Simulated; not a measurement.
**Zn2Si3N: a trial structure relaxed**

The task: take a trial cell of Zn2Si3N to zero force and stress.

Method: DFT PBE, scalar-relativistic, plane waves, PAW.

### Step 1. Starting point

It takes space group P6/mmm (No. 191, hexagonal). Conventional cell: a = 5.195 Å, b = 5.195 Å, c = 3.944 Å, α = 90.00°, β = 90.00°, γ = 120.00°. Zn (site symmetry -6m2) is surrounded by 6 Si at 2.48 Å and 3 N at 3.00 Å and 3 Zn at 3.00 Å. Si (site symmetry mmm) has 4 Zn at 2.48 Å and 4 Si at 2.60 Å as nearest neighbours. N (site symmetry 6/mmm) is surrounded by 6 Zn at 3.00 Å.

Coordinates:

```cif
data_structure
_symmetry_space_group_name_H-M 'P 1'
_symmetry_Int_Tables_number 1
_cell_length_a 5.1949
_cell_length_b 5.1949
_cell_length_c 3.9441
_cell_angle_alpha 90.000
_cell_angle_beta 90.000
_cell_angle_gamma 120.000
_cell_volume 92.18
loop_
_atom_site_label
_atom_site_type_symbol
_atom_site_fract_x
_atom_site_fract_y
_atom_site_fract_z
_atom_site_occupancy
Zn1 Zn 0.33333 0.66667 0.50000 1
Zn2 Zn 0.66667 0.33333 0.50000 1
Si1 Si 0.50000 0.00000 0.00000 1
Si2 Si 0.00000 0.50000 0.00000 1
Si3 Si 0.50000 0.50000 0.00000 1
N1 N 0.00000 0.00000 0.50000 1
```

Recipe of the guess: random cell by space group and Wyckoff sites (P6/mmm, No. 191). The dimensions are guesses.

### Step 2. A first look at the guess

The input, input.yaml:

```yaml
crystal:
  lattice:
    - [5.1948757, 0.0, 0.0]
    - [-2.59743785, 4.49889433, 0.0]
    - [0.0, 0.0, 3.94411611]
  atoms:
    - { symbol: Zn, position: [0.33333333, 0.66666667, 0.5] }
    - { symbol: Zn, position: [0.66666667, 0.33333333, 0.5] }
    - { symbol: Si, position: [0.5, 0.0, 0.0] }
    - { symbol: Si, position: [0.0, 0.5, 0.0] }
    - { symbol: Si, position: [0.5, 0.5, 0.0] }
    - { symbol: "N", position: [0.0, 0.0, 0.5] }
basis:
  ecutwfc: 420
kpoints:
  mp_grid: { grid: [6, 6, 4] }
hamiltonian:
  xc: pbe
scf:
  occupations: { method: gaussian, width: 0.1 }
  lower_state_search: "off"
output:
  forces: true
  stress: true
  eigenvalues: true
```

Run with:

```sh
$ dft run input.yaml --threads 1 --pin off --max-ram 2560MiB --backend cpu --events-out ev --progress --plain --runs-dir out
```

Standard output (excerpt; [...] marks lines left out):

```text
Warning: RAYON_NUM_THREADS=1 ignored (pool sized by the plan → 1); use --threads N
[...]
Pseudopotentials: kind: paw
Pseudopotential: Zn, paw, valence charge 12, recommended cutoff 420 eV (normal), Zn.paw
Pseudopotential: Si, paw, valence charge 4, recommended cutoff 420 eV (normal), Si.paw
Pseudopotential: N, paw, valence charge 5, recommended cutoff 420 eV (normal), N.paw
Functional definition: PBE
[...]
Crystal: 6 atoms, lattice volume = 92.179 Å³
Basis set: ecut = 420 eV, 1783 PW (Γ), exchange–correlation on 72×72×54 points (8 copies of the dense FFT grid, shifted against one another)
Bands: 27, of which v1, the nominal top of the filled ones, is band 21 counted from 1 (20 counted from 0)
Symmetry: 24 space group operations
[...]
SCF converged after 8 iterations
Free energy (F): -8921.879305 eV
[...]
E sigma→0 (E₀):  -8921.868594 eV
Entropy (-TS):   -0.021423 eV (-3.571 meV/atom)
Fermi energy:    8.374205 eV
[...]
--- Forces (eV/Å), atoms counted from 1 ---
  atom   1  Zn     0.00000000    -0.00000000    -0.00000000
  atom   2  Zn    -0.00000000     0.00000000     0.00000000
  atom   3  Si     0.00000000     0.00000000     0.00000000
  atom   4  Si    -0.00000000    -0.00000000     0.00000000
  atom   5  Si    -0.00000000     0.00000000     0.00000000
  atom   6  N      0.00000000    -0.00000000     0.00000000
[...]
--- Stress (GPa, compression-positive) ---
       -2.542339       0.000000      -0.000000
        0.000000      -2.542339      -0.000000
       -0.000000      -0.000000      16.754019
  P = ⅓ Tr σ = 3.8898 GPa (38.898 kbar)
--- Band table (eV; the first three rows and the last of 21) ---
[... band rows left out ...]
[...]
```


From the probe: pressure 3.9 GPa, largest force 0.00 eV/Å, gap on this mesh none (metal). A cheap, loose relaxation comes first.

### Step 3. Spin check on a coarse mesh

input.yaml, as its differences from that of step 2:

```diff
@@ -11,3 +11,3 @@
     - { symbol: Si, position: [0.5, 0.5, 0.0] }
-    - { symbol: "N", position: [0.0, 0.0, 0.5] }
+    - { symbol: "N", position: [0.0, 0.0, 0.5], spin: 1.0 }
 basis:
@@ -25 +25,4 @@
   eigenvalues: true
+  populations: true
+magnetization:
+  spin_polarized: true
```

Run with:

```sh
$ dft run input.yaml --threads 1 --pin off --max-ram 2560MiB --backend cpu --events-out ev --progress --plain --runs-dir out
```

Standard output (excerpt; [...] marks lines left out):

```text
[...]
SCF converged after 14 iterations
Magnetization: 2.0094 μB (21.5047 up, 19.4953 down)
Absolute magnetization: 2.2528 μB (∫|ρ↑−ρ↓|, with the PAW one-centre terms)
Spin contamination: 0.2667 ħ² per cell (⟨S²⟩ above its minimum at these occupations)
[...]
       -0.000000      -0.000000      18.132384
  P = ⅓ Tr σ = 6.3482 GPa (63.482 kbar)
--- Band table (eV; the first three rows and the last of 42) ---
[... band rows left out ...]
[...]
--- Löwdin populations: 6 sites ---
  site symbol       q [e]    m [muB]
     0     Zn     10.7123    -0.0229
     1     Zn     10.7123    -0.0229
     2     Si      4.4818    -0.0050
     3     Si      4.4818    -0.0050
     4     Si      4.4818    -0.0050
     5      N      5.4970     2.1030
  spilling = 0.015438 (of n_electrons = 41.000000)
```


Per atom:

```csv
atom,moment in the atom's sphere (μB),Löwdin electrons
Zn1,-0.01,10.71
Zn2,-0.01,10.71
Si3,0.02,4.48
Si4,0.02,4.48
Si5,0.02,4.48
N6,1.95,5.50
```

The Löwdin counts miss 0.63 of the 41 electrons, which the atomic orbitals do not span, so they are no charges.

The same cell is solved with trial moments on N. The largest site moment that stays is 1.95 μB and the cell's total 2.01 μB. The workflow keeps spin only above 0.25 μB on a site, so spin is kept from here on.

[end of part 1 of 3]

Wall time of the runs with 6 atoms in the input, where recorded: PBE single point (2 runs), 7.8 to 31 s each; PBE cell relaxation, 5.6 min. They ran on one thread of AMD EPYC 7571. This isn't a like-for-like benchmark. The hosts were shared, so the times are rough. The program was a development build.
